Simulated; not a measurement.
# ZnO2F2: one candidate structure

Aim: relax ZnO2F2 from this start, NaSn2As2 type (R-3m, No. 166), and see where it ends.

Computed with an electronic-structure code (DFT PBE, scalar-relativistic, plane waves, PAW, unless a step's input says otherwise).

2 further runs of the same task are left out: 2 set aside as unsound or not needed.

## (1) The structure to begin with

Symmetry: R-3m, No. 166, trigonal system. Conventional cell: a = 3.471 Å, b = 3.471 Å, c = 23.898 Å, α = 90.00°, β = 90.00°, γ = 120.00°. Zn (site symmetry -3m) has 6 F at 2.67 Å as nearest neighbours. O (site symmetry 3m) is surrounded by 3 F at 2.32 Å. Around F (site symmetry 3m) lie 3 O at 2.32 Å and 3 Zn at 2.67 Å.

Coordinates:

```xyz
5
Lattice="1.7355 1.0020 7.9659 -1.7355 1.0020 7.9659 0.0000 -2.0040 7.9659" Properties=species:S:1:pos:R:3 pbc="T T T"
Zn    0.0000    0.0000    0.0000
O     0.0000    0.0000    5.0257
O     0.0000    0.0000   18.8720
F     0.0000    0.0000    9.7359
F     0.0000    0.0000   14.1618
```

## (2) A first look at the start

The input, input.yaml:

```yaml
crystal:
  lattice:
    - [1.7355089311, 1.0019965485, 7.9658887617]
    - [-1.7355089311, 1.0019965485, 7.9658887617]
    - [0.0, -2.0039930972, 7.9658887617]
  atoms:
    - { symbol: Zn, position: [0.0, 0.0, 0.0] }
    - { symbol: O, position: [0.2103, 0.2103, 0.2103] }
    - { symbol: O, position: [0.7897, 0.7897, 0.7897] }
    - { symbol: F, position: [0.4074, 0.4074, 0.4074] }
    - { symbol: F, position: [0.5926, 0.5926, 0.5926] }
basis:
  ecutwfc: 420
kpoints:
  mp_grid: { grid: [6, 6, 6] }
hamiltonian:
  xc: pbe
scf:
  occupations: { method: gaussian, width: 0.1 }
  lower_state_search: "off"
output:
  forces: true
  stress: true
  eigenvalues: true
```

Launch:

```bash
> dft run input.yaml --threads 1 --pin off --max-ram 2560MiB --backend cpu --events-out ev --progress --plain --runs-dir out
```

Standard output (excerpt; [...] marks lines left out):

```text
Warning: RAYON_NUM_THREADS=1 ignored (pool sized by the plan → 1); use --threads N
[...]
Pseudopotentials: kind: paw
Pseudopotential: Zn, paw, valence charge 12, recommended cutoff 420 eV (normal), Zn.paw
Pseudopotential: O, paw, valence charge 6, recommended cutoff 420 eV (normal), O.paw
Pseudopotential: F, paw, valence charge 7, recommended cutoff 420 eV (normal), F.paw
Functional definition: PBE
[...]
Crystal: 5 atoms, lattice volume = 83.115 Å³
Basis set: ecut = 420 eV, 1593 PW (Γ), FFT grids on a1−a3, a2−a3, a3, exchange–correlation on 48×48×120 points (8 copies of the dense FFT grid, shifted against one another)
Bands: 24, of which v1, the nominal top of the filled ones, is band 19 counted from 1 (18 counted from 0)
[...]
SCF converged after 9 iterations
Free energy (F): -6054.752559 eV
[...]
E sigma→0 (E₀):  -6054.722887 eV
Entropy (-TS):   -0.059345 eV (-11.869 meV/atom)
Fermi energy:    0.056555 eV
[...]
--- Forces (eV/Å), atoms counted from 1 ---
  atom   1  Zn    -0.00000000     0.00000000     0.00000000
  atom   2  O      0.00000000     0.00000000    -1.31107448
  atom   3  O      0.00000000    -0.00000000     1.31107448
  atom   4  F      0.00000000     0.00000000    -1.94516471
  atom   5  F      0.00000000    -0.00000000     1.94516471
[...]
--- Stress (GPa, compression-positive) ---
       -7.019689       0.000000       0.000000
        0.000000      -7.019689       0.000000
        0.000000       0.000000     -21.153151
  P = ⅓ Tr σ = -11.7308 GPa (-117.308 kbar)
--- Band table (eV; the first three rows and the last of 32) ---
[... band rows left out ...]
[...]
```

Wall time 3.6 s (1 thread of Arm Neoverse V1, shared host); peak memory 0.35 GiB.

From the probe: pressure -11.7 GPa, largest force 1.95 eV/Å, gap on this mesh none (metal). With stress or forces this large, a rough relaxation on a coarse mesh goes ahead of the careful one.

[end of part 1 of 3]
